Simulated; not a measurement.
# Rb3Al4Si4O16: the cost of one run

Program: an electronic-structure code. Level of theory: DFT PBE, plane waves, PAW, scalar-relativistic, no spin polarisation. These are calculated values, not measurements.

## 1. The structure to begin with

The cell holds 27 atoms (Al4O16Rb3Si4): a = 8.908 Å, b = 9.343 Å, c = 5.380 Å, α = 90.00°, β = 90.00°, γ = 90.00°.

Its coordinates follow in the input file.

## 2. Run 1

110 steps of 1 fs at constant energy, with velocities drawn for 1400 K.

Contents of input.yaml:

```yaml
accuracy: low
crystal:
  lattice:
    - [8.908396, 0.0, 0.0]
    - [0.0, 9.343347, 0.0]
    - [0.0, 0.0, 5.379884]
  atoms:
    - { symbol: Rb, position: [0.001183, 0.301368, 0.487943] }
    - { symbol: Rb, position: [0.998817, 0.698632, 0.987943] }
    - { symbol: Rb, position: [0.498817, 0.801368, 0.987943] }
    - { symbol: Al, position: [0.814841, 0.083942, 0.011548] }
    - { symbol: Al, position: [0.185159, 0.916058, 0.511548] }
    - { symbol: Al, position: [0.685159, 0.583942, 0.511548] }
    - { symbol: Al, position: [0.314841, 0.416058, 0.011548] }
    - { symbol: Si, position: [0.692205, 0.415226, 0.012067] }
    - { symbol: Si, position: [0.307795, 0.584774, 0.512067] }
    - { symbol: Si, position: [0.807795, 0.915226, 0.512067] }
    - { symbol: Si, position: [0.192205, 0.084774, 0.012067] }
    - { symbol: O, position: [0.753525, 0.256524, 0.089119] }
    - { symbol: O, position: [0.246475, 0.743476, 0.589119] }
    - { symbol: O, position: [0.746475, 0.756524, 0.589119] }
    - { symbol: O, position: [0.253525, 0.243476, 0.089119] }
    - { symbol: O, position: [0.755093, 0.531141, 0.218388] }
    - { symbol: O, position: [0.244907, 0.468859, 0.718388] }
    - { symbol: O, position: [0.744907, 0.031141, 0.718388] }
    - { symbol: O, position: [0.255093, 0.968859, 0.218388] }
    - { symbol: O, position: [0.7556, 0.462399, 0.7367] }
    - { symbol: O, position: [0.2444, 0.537601, 0.2367] }
    - { symbol: O, position: [0.7444, 0.962399, 0.2367] }
    - { symbol: O, position: [0.2556, 0.037601, 0.7367] }
    - { symbol: O, position: [0.01006, 0.088737, 0.011966] }
    - { symbol: O, position: [0.98994, 0.911263, 0.511966] }
    - { symbol: O, position: [0.48994, 0.588737, 0.511966] }
    - { symbol: O, position: [0.51006, 0.411263, 0.011966] }
total_charge: -1
basis:
  ecutwfc: 420.0
kpoints:
  mp_grid: { grid: [1, 1, 2] }
hamiltonian:
  xc: pbe
scf:
  occupations: { method: fermi_dirac, width: 0.05 }
  lower_state_search: "off"
md:
  timestep: 1
  n_steps: 110
  ensemble: nve
  temperature: 1400.0
  initial_velocities: maxwell_boltzmann
  seed: 701283
```

The run is started by

```sh
$ dft run input.yaml --threads 1 --pin off --max-ram 3072MiB --backend cpu --events-out ev --progress --plain --runs-dir out
```

What time and memory should one allow on 1 thread of Arm Neoverse V1, shared host?

About 7.6 min, with a peak of 0.68 GiB.
